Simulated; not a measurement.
# Mg5Zn: which structure is lowest, part 3 of 4

Which of 2 starting structures gives the lowest energy for Mg5Zn? Each is relaxed alike.

DFT PBE, scalar-relativistic, plane waves, PAW. The steps go on from the part before.

## Step 7: A loose first relaxation (candidate B)

The input, input.yaml:

```yaml
crystal:
  lattice:
    - [0.0, 3.9356817019, 3.9356817019]
    - [3.9356817019, 0.0, 3.9356817019]
    - [3.9356817019, 3.9356817019, 0.0]
  atoms:
    - { symbol: Mg, position: [0.375, 0.875, 0.375] }
    - { symbol: Mg, position: [0.375, 0.375, 0.875] }
    - { symbol: Mg, position: [0.375, 0.375, 0.375] }
    - { symbol: Mg, position: [0.875, 0.375, 0.375] }
    - { symbol: Mg, position: [0.75, 0.75, 0.75] }
    - { symbol: Zn, position: [0.0, 0.0, 0.0] }
basis:
  ecutwfc: 420
kpoints:
  mp_grid: { grid: [4, 4, 4] }
hamiltonian:
  xc: pbe
scf:
  occupations: { method: gaussian, width: 0.1 }
  lower_state_search: "off"
output:
  forces: true
  stress: true
  eigenvalues: true
relax:
  adjacent_minimum: "off"
  f_tol: 0.04
  max_steps: 70
  cell: { stress_tol: 0.4 }
```

Command:

```
$ dft run input.yaml --threads 1 --pin off --max-ram 2560MiB --backend cpu --events-out ev --progress --plain --runs-dir out
```

Standard output:

```text
Warning: RAYON_NUM_THREADS=1 ignored (pool sized by the plan → 1); use --threads N
Engine: dft, aarch64-unknown-linux-gnu
Pseudopotentials: kind: paw
Pseudopotential: Mg, paw, valence charge 10, recommended cutoff 420 eV (normal), Mg.paw
Pseudopotential: Zn, paw, valence charge 12, recommended cutoff 420 eV (normal), Zn.paw
Functional definition: PBE
  parameter kappa = 0.804
  parameter beta = 0.06672455060314922
  exchange = pbe_x(kappa = kappa, mu = beta*pi^2/3)
  correlation = pbe_c(beta = beta)
Crystal: 6 atoms, lattice volume = 121.924 Å³
Basis set: ecut = 420 eV, 2421 PW (Γ), exchange–correlation on 80×80×80 points (8 copies of the dense FFT grid, shifted against one another)
Bands: 38, of which v1, the nominal top of the filled ones, is band 31 counted from 1 (30 counted from 0)
Symmetry: 24 space group operations
Space group: F-43m (ITA 216), of the structure as read, at distance tolerance 5.0e-5 Å
k-points: 8 of 64 (time reversal used)
Non-local potential: Mg, projectors of the file, l = 0: 3, l = 1: 2, l = 2: 1
Non-local potential: Zn, projectors of the file, l = 0: 2, l = 1: 2, l = 2: 3, l = 3: 1
PAW form: soft (Blöchl's): semilocal exchange-correlation on the pseudo side does not see the compensation charge
PAW one-centre angular grid: Mg, 110 points (default); XC on 64 Gauss nodes
PAW one-centre angular grid: Zn, 590 points (default); XC on 64 Gauss nodes
Initial density: superposition of atomic densities (neutral atoms: chi_scale 0, normalization atom), corrected by the library's trained network
Initial wavefunctions: pseudopotential atomic-orbital guess
Functional: x = pbe(κ = 0.804, μ = 0.2195149727645171), c = pbe(β = 0.06672455060314922)
SCF iter   1: F=—  HF=-12936.809312 eV  |F-HF|=—  |Δ(HF+E_count)|=         —  Δρ=2.35e-3  dr2=1.49e-2  ethr=1.77e-3  ⟨swp⟩=8.9  Hψ=1450  notcnv=0  defer=1
preconditioner: auto → Resta (q_TF=auto, 2.437 Å⁻¹)  ε∞=5.4  [insulator: Δε(μ)=0.336 eV  Ē_g=7.545 eV  σ=0.100 eV  W_gap=0.83  n_scr=26 (ndim 8)  ℏωp=15.8 eV  f_vac=0.000  D(μ)=3.00/eV (n_scr^D=14)  ε∞_Penn≈5.4]
SCF iter   2: F=—  HF=-12936.806190 eV  |F-HF|=—  |Δ(HF+E_count)|=   3.12e-3  Δρ=1.53e-3  dr2=5.64e-3  ethr=2.40e-5  ⟨swp⟩=1.1  Hψ=369  notcnv=0  defer=1
SCF iter   3: F=—  HF=-12936.805435 eV  |F-HF|=—  |Δ(HF+E_count)|=   7.55e-4  Δρ=1.35e-3  dr2=1.36e-3  ethr=9.10e-6  ⟨swp⟩=2.0  Hψ=385  notcnv=0  defer=1
SCF iter   4: F=—  HF=-12936.804569 eV  |F-HF|=—  |Δ(HF+E_count)|=   8.66e-4  Δρ=1.17e-4  dr2=3.92e-5  ethr=2.19e-6  ⟨swp⟩=2.0  Hψ=371  notcnv=0  defer=1
SCF iter   5: F=—  HF=-12936.804581 eV  |F-HF|=—  |Δ(HF+E_count)|=   1.19e-5  Δρ=6.72e-5  dr2=7.73e-6  ethr=6.32e-8  ⟨swp⟩=2.0  Hψ=352  notcnv=0  defer=1
SCF iter   6: F=—  HF=-12936.804579 eV  |F-HF|=—  |Δ(HF+E_count)|=   1.63e-6  Δρ=1.02e-5  dr2=1.85e-7  ethr=1.25e-8  ⟨swp⟩=2.0  Hψ=329  notcnv=0  defer=1
SCF iter   7: F=-12936.804579 eV  HF=-12936.804579 eV  |F-HF|=1.27e-9  |Δ(HF+E_count)|=   4.53e-8  Δρ=2.60e-6  dr2=6.38e-9  ethr=1.61e-10  ⟨swp⟩=8.0  Hψ=1218  notcnv=0
SCF 1 converged in 7 iterations: F = -12936.804579 eV  dr2 = 6.38e-9
relax step   1: F+E_penalty+E_count = -12936.80457899 eV  Δ(F+E_penalty+E_count) = +0.000e0 eV  max|allowed force component| = 3.801e-2 eV/Å  Δτ_max = 0.0000 Å  P = +4.918 GPa  Ω = 121.924 Å³  (7 SCF iters, dr2 threshold 1.00e-7 eV, accepted)
Crystal: 6 atoms, lattice volume = 134.130 Å³
Basis set: ecut = 420 eV, 2685 PW (Γ), exchange–correlation on 80×80×80 points (8 copies of the dense FFT grid, shifted against one another)
Initial density: handed on by an earlier stage of this run
Initial wavefunctions: those handed on with the density
iter 1 solved again at ethr=8.65e-5 eV; its pass at ethr=3.10e-3 eV (dr2=5.36e-2 eV) is discarded
SCF iter   1: F=—  HF=-12937.026884 eV  |F-HF|=—  |Δ(HF+E_count)|=         —  Δρ=4.55e-3  dr2=5.61e-2  ethr=8.65e-5  ⟨swp⟩=2.1  Hψ=1548  notcnv=0
preconditioner: auto → Resta (q_TF=auto, 2.399 Å⁻¹)  ε∞=5.1  [insulator: Δε(μ)=0.227 eV  Ē_g=7.403 eV  σ=0.100 eV  W_gap=0.70  n_scr=26 (ndim 8)  ℏωp=15.0 eV  f_vac=0.000  D(μ)=2.92/eV (n_scr^D=14)  ε∞_Penn≈5.1]
SCF iter   2: F=—  HF=-12937.011485 eV  |F-HF|=—  |Δ(HF+E_count)|=   1.54e-2  Δρ=1.89e-3  dr2=7.33e-3  ethr=8.65e-5  ⟨swp⟩=2.0  Hψ=408  notcnv=0
SCF iter   3: F=—  HF=-12937.007975 eV  |F-HF|=—  |Δ(HF+E_count)|=   3.51e-3  Δρ=1.15e-3  dr2=3.60e-3  ethr=1.18e-5  ⟨swp⟩=2.0  Hψ=426  notcnv=0  defer=1
SCF iter   4: F=—  HF=-12937.006807 eV  |F-HF|=—  |Δ(HF+E_count)|=   1.17e-3  Δρ=2.42e-4  dr2=5.85e-5  ethr=5.81e-6  ⟨swp⟩=2.0  Hψ=384  notcnv=0  defer=1
SCF iter   5: F=—  HF=-12937.006862 eV  |F-HF|=—  |Δ(HF+E_count)|=   5.58e-5  Δρ=6.14e-5  dr2=3.39e-6  ethr=9.43e-8  ⟨swp⟩=2.0  Hψ=515  notcnv=0  defer=1
SCF iter   6: F=-12937.006862 eV  HF=-12937.006862 eV  |F-HF|=1.52e-7  |Δ(HF+E_count)|=   7.49e-7  Δρ=1.11e-5  dr2=1.27e-7  ethr=9.68e-10  ⟨swp⟩=9.5  Hψ=1509  notcnv=0
SCF 2 converged in 6 iterations: F = -12937.006862 eV  dr2 = 1.27e-7
relax step   2: F+E_penalty+E_count = -12937.00686184 eV  Δ(F+E_penalty+E_count) = -2.023e-1 eV  max|allowed force component| = 3.900e-2 eV/Å  Δτ_max = 0.0057 Å  P = +0.742 GPa  Ω = 134.130 Å³  energy of the carried Pulay correction = -9.965e-4 eV  (6 SCF iters, dr2 threshold 6.00e-7 eV, accepted)
Crystal: 6 atoms, lattice volume = 136.694 Å³
iter 1 solved again at ethr=3.83e-6 eV; its pass at ethr=3.10e-3 eV (dr2=2.37e-3 eV) is discarded
SCF iter   1: F=—  HF=-12937.014114 eV  |F-HF|=—  |Δ(HF+E_count)|=         —  Δρ=9.12e-4  dr2=2.45e-3  ethr=3.83e-6  ⟨swp⟩=2.0  Hψ=1673  notcnv=0
preconditioner: auto → Resta (q_TF=auto, 2.391 Å⁻¹)  ε∞=5.3  [insulator: Δε(μ)=0.204 eV  Ē_g=7.192 eV  σ=0.100 eV  W_gap=0.63  n_scr=26 (ndim 8)  ℏωp=14.9 eV  f_vac=0.000  D(μ)=2.83/eV (n_scr^D=14)  ε∞_Penn≈5.3]
SCF iter   2: F=—  HF=-12937.013445 eV  |F-HF|=—  |Δ(HF+E_count)|=   6.69e-4  Δρ=4.04e-4  dr2=4.31e-4  ethr=3.83e-6  ⟨swp⟩=2.0  Hψ=389  notcnv=0
SCF iter   3: F=—  HF=-12937.013317 eV  |F-HF|=—  |Δ(HF+E_count)|=   1.28e-4  Δρ=2.73e-4  dr2=1.65e-4  ethr=6.95e-7  ⟨swp⟩=2.0  Hψ=391  notcnv=0
SCF iter   4: F=—  HF=-12937.013262 eV  |F-HF|=—  |Δ(HF+E_count)|=   5.59e-5  Δρ=4.89e-5  dr2=2.35e-6  ethr=2.66e-7  ⟨swp⟩=2.0  Hψ=394  notcnv=0
SCF iter   5: F=-12937.013262 eV  HF=-12937.013262 eV  |F-HF|=7.96e-8  |Δ(HF+E_count)|=   7.24e-7  Δρ=1.23e-5  dr2=1.34e-7  ethr=9.68e-10  ⟨swp⟩=8.0  Hψ=1561  notcnv=0
SCF 3 converged in 5 iterations: F = -12937.013262 eV  dr2 = 1.34e-7
relax step   3: F+E_penalty+E_count = -12937.01326216 eV  Δ(F+E_penalty+E_count) = -6.400e-3 eV  max|allowed force component| = 3.875e-2 eV/Å  Δτ_max = 0.0089 Å  P = +0.099 GPa  Ω = 136.694 Å³  energy of the carried Pulay correction = -1.194e-3 eV  (5 SCF iters, dr2 threshold 6.00e-7 eV, accepted)
Initial wavefunctions: pseudopotential atomic-orbital guess (no wavefunctions were taken with the density)
iter 1 solved again at ethr=2.32e-8 eV; its pass at ethr=3.10e-3 eV (dr2=1.44e-5 eV) is discarded
SCF iter   1: F=—  HF=-12937.013166 eV  |F-HF|=—  |Δ(HF+E_count)|=         —  Δρ=4.24e-4  dr2=5.86e-6  ethr=2.32e-8  ⟨swp⟩=3.2  Hψ=2185  notcnv=0
preconditioner: auto → Resta (q_TF=auto, 2.391 Å⁻¹)  ε∞=5.3  [insulator: Δε(μ)=0.212 eV  Ē_g=7.159 eV  σ=0.100 eV  W_gap=0.65  n_scr=26 (ndim 8)  ℏωp=14.9 eV  f_vac=0.000  D(μ)=2.82/eV (n_scr^D=14)  ε∞_Penn≈5.3]
SCF iter   2: F=—  HF=-12937.014119 eV  |F-HF|=—  |Δ(HF+E_count)|=   9.53e-4  Δρ=2.32e-4  dr2=7.57e-6  ethr=9.45e-9  ⟨swp⟩=2.0  Hψ=393  notcnv=0
SCF iter   3: F=—  HF=-12937.014370 eV  |F-HF|=—  |Δ(HF+E_count)|=   2.50e-4  Δρ=9.71e-5  dr2=3.39e-7  ethr=9.45e-9  ⟨swp⟩=2.0  Hψ=379  notcnv=0
SCF iter   4: F=—  HF=-12937.014433 eV  |F-HF|=—  |Δ(HF+E_count)|=   6.36e-5  Δρ=4.07e-6  dr2=2.65e-9  ethr=6.19e-12  ⟨swp⟩=4.1  Hψ=1300  notcnv=0
SCF iter   5: F=-12937.014433 eV  HF=-12937.014433 eV  |F-HF|=1.58e-8  |Δ(HF+E_count)|=   8.07e-8  Δρ=1.98e-6  dr2=1.04e-9  ethr=4.28e-12  ⟨swp⟩=5.0  Hψ=800  notcnv=0
SCF 4 converged in 5 iterations: F = -12937.014433 eV  dr2 = 1.04e-9
relax step   4: F+E_penalty+E_count = -12937.01443322 eV  Δ(F+E_penalty+E_count) = -1.171e-3 eV  max|allowed force component| = 3.877e-2 eV/Å  Δτ_max = 0.0000 Å  P = +0.101 GPa  Ω = 136.694 Å³  stress off target by 1.01e-1 GPa  SCF on the basis re-selected at this cell (its energy is not comparable with the rows above)  (5 SCF iters)
basis re-selected at this cell: Δ(F+E_penalty+E_count) = -1.171e-3 eV, ΔP = +0.002 GPa vs the last step (what re-selecting the basis moved, of the pressure what is left beyond the Pulay correction that the steps carried, after the strain that the cell walked since its last selection, with what the two solves' SCF thresholds leave and, on support functions, any second-order correction that the steps lacked; it is no measure of the basis error at this ecutwfc). This SCF's stress stands 1.01e-1 GPa from its target on what of the cell is left free (relax.cell.stress_tol is 4.00e-1 GPa) and its largest allowed force component is 3.88e-2 eV/Å (relax.f_tol is 4.00e-2 eV/Å): within both
SCF converged after 5 iterations
Free energy (F): -12937.014433 eV
Harris-Foulkes:  -12937.014433 eV  (|F-HF|=1.58e-8)
Internal energy: -12937.000352 eV  (E = F + TS)
E sigma→0 (E₀):  -12937.007392 eV
Entropy (-TS):   -0.014082 eV (-2.347 meV/atom)
Fermi energy:    5.824195 eV
--- Per-component energies (eV) ---
  E_band       = -1788.956337
  E_kinetic    = 503.856617
  E_local      = -9960.736974  (includes V_loc(G=0)·N_el)
  E_nonlocal   = 1090.667181
  E_hartree    = 3672.899666
  E_xc         = -278.232974
  E_vxc        = -233.721424  (∫ρ·V_xc dr)
  E_paw        = -3288.509179  (= ΣΔE_a)
  E_vpaw       = -534.822361  (= ΣTr[D̂ρ^β])
  E_aug_tail   = -0.000369  (compensation charges beyond the density's cutoff)
  E_ewald      = -4676.944321
  E_smearing   = -0.014082  (= −TS)
  E_closure    = -0.000000  (closes the sum)
  Σ components = -12937.014433   (vs F -12937.014433, Δ=0.00e0)
--- Forces (eV/Å), atoms counted from 1 ---
  atom   1  Mg     0.03876957    -0.03876957     0.03876957
  atom   2  Mg     0.03876957     0.03876957    -0.03876957
  atom   3  Mg    -0.03876957    -0.03876957    -0.03876957
  atom   4  Mg    -0.03876957     0.03876957     0.03876957
  atom   5  Mg     0.00000000    -0.00000000    -0.00000000
  atom   6  Zn    -0.00000000     0.00000000     0.00000000
  max |Σ_I F_I| component: 1.00e-16 eV/Å
--- Stress (GPa, compression-positive) ---
        0.100718      -0.000000      -0.000000
       -0.000000       0.100718       0.000000
       -0.000000      -0.000000       0.100718
  P = ⅓ Tr σ = 0.1007 GPa (1.007 kbar)
--- Band table (eV; the first three rows and the last of 8) ---
  k-point 0: bands = ["-70.5202", "-70.2205", "-70.2126", "-70.2126", "-70.2126", "-37.2738", "-37.2738", "-37.2738", "-37.0088", "-36.9913", "-36.9913", "-36.9913", "-36.9855", "-36.9855", "-36.9590", "-36.9590", "-36.9590", "-36.9304", "-36.9304", "-36.9304", "-1.3443", "-1.0603", "-1.0603", "-1.0603", "-1.0564", "-1.0564", "4.1144", "4.9336", "5.2330", "5.2330", "5.2330", "5.9218", "5.9218", "5.9218", "7.2856", "7.6490", "7.6490", "7.6490"]
  k-point 1: bands = ["-70.5202", "-70.2196", "-70.2134", "-70.2126", "-70.2126", "-37.2738", "-37.2738", "-37.2738", "-37.0025", "-36.9892", "-36.9892", "-36.9881", "-36.9830", "-36.9830", "-36.9626", "-36.9626", "-36.9590", "-36.9400", "-36.9315", "-36.9315", "-1.0748", "-1.0605", "-1.0605", "-1.0536", "-1.0536", "-0.9114", "2.3842", "4.0479", "4.8368", "4.8368", "5.3247", "5.9617", "5.9617", "6.7212", "7.1153", "7.1153", "9.0137", "9.8539"]
  k-point 2: bands = ["-70.5202", "-70.2185", "-70.2146", "-70.2126", "-70.2126", "-37.2738", "-37.2738", "-37.2738", "-36.9984", "-36.9882", "-36.9882", "-36.9761", "-36.9747", "-36.9747", "-36.9708", "-36.9708", "-36.9590", "-36.9562", "-36.9325", "-36.9325", "-1.0754", "-1.0633", "-1.0633", "-1.0482", "-1.0482", "0.2289", "0.4688", "3.9184", "4.8144", "4.9019", "4.9019", "5.1048", "5.1048", "8.2498", "9.0314", "9.0314", "9.4751", "9.6138"]
  k-point 7: bands = ["-70.5202", "-70.2166", "-70.2164", "-70.2126", "-70.2126", "-37.2738", "-37.2738", "-37.2738", "-36.9856", "-36.9855", "-36.9849", "-36.9847", "-36.9737", "-36.9731", "-36.9706", "-36.9698", "-36.9616", "-36.9610", "-36.9358", "-36.9358", "-1.0746", "-1.0663", "-1.0584", "-1.0559", "-1.0454", "1.2518", "1.3415", "1.3735", "1.9512", "5.5372", "5.6305", "5.8524", "6.4183", "9.5511", "9.7587", "9.8359", "9.9964", "10.4554"]
--- Relaxed structure (3 steps of the walk, 3 accepted, 1 SCFs on fresh bases) ---
  F+E_penalty+E_count = -12937.01443322 eV   max|allowed force component| = 3.877e-2 eV/Å   (the final SCF, on the basis selected at the relaxed cell)
  cell:  # Å, volume = 136.6939 Å³
    - [6.114446439474706e-34, 4.088584865394868, 4.088584865394868]
    - [4.088584865394868, -8.916901057567284e-34, 4.088584865394868]
    - [4.088584865394868, 4.088584865394868, 1.554088470033155e-33]
  atoms:
    - { symbol: Mg, position: [0.375239596212757, 0.8742812113617286, 0.37523959621275693] }
    - { symbol: Mg, position: [0.375239596212757, 0.375239596212757, 0.8742812113617286] }
    - { symbol: Mg, position: [0.375239596212757, 0.375239596212757, 0.375239596212757] }
    - { symbol: Mg, position: [0.8742812113617286, 0.375239596212757, 0.37523959621275693] }
    - { symbol: Mg, position: [0.75, 0.75, 0.75] }
    - { symbol: Zn, position: [4.5913357778320175e-20, -2.7548014666992425e-20, 4.5913357778317665e-20] }
```

It took 15 s on 1 thread of Arm Neoverse V1, shared host; peak memory 0.34 GiB.

The steps of the relaxation:

```
step  energy from step 1 (eV/cell)  largest force component (eV/Å)  pressure (GPa)  volume (Å³)
   1                        0.0000                          0.0380            4.92       121.92
   2                       -0.2023                          0.0390            0.74       134.13
   3                       -0.2087                          0.0387            0.10       136.69
   4                       -0.2099                          0.0388            0.10       136.69
```

Step 1 is the start. Step 4 repeats the geometry before it on a plane-wave basis chosen anew for that cell, so its energy need not be comparable with the rows above.

Lengths and angles in the start's conventional setting:

|  | before | after | change |
| --- | --- | --- | --- |
| a (Å) | 7.871 | 8.177 | +3.9 % |
| b (Å) | 7.871 | 8.177 | +3.9 % |
| c (Å) | 7.871 | 8.177 | +3.9 % |
| volume (Å³/atom) | 20.32 | 22.78 | +12.1 % |
| shortest distance (Å) | 2.783 | 2.886 | +3.7 % |
| space group (0.01 Å) | F-43m | F-43m | same |

The run keeps the 24 symmetry operations of the start, so it could not have lowered the symmetry.

(Part 3 of 4 ends here.)
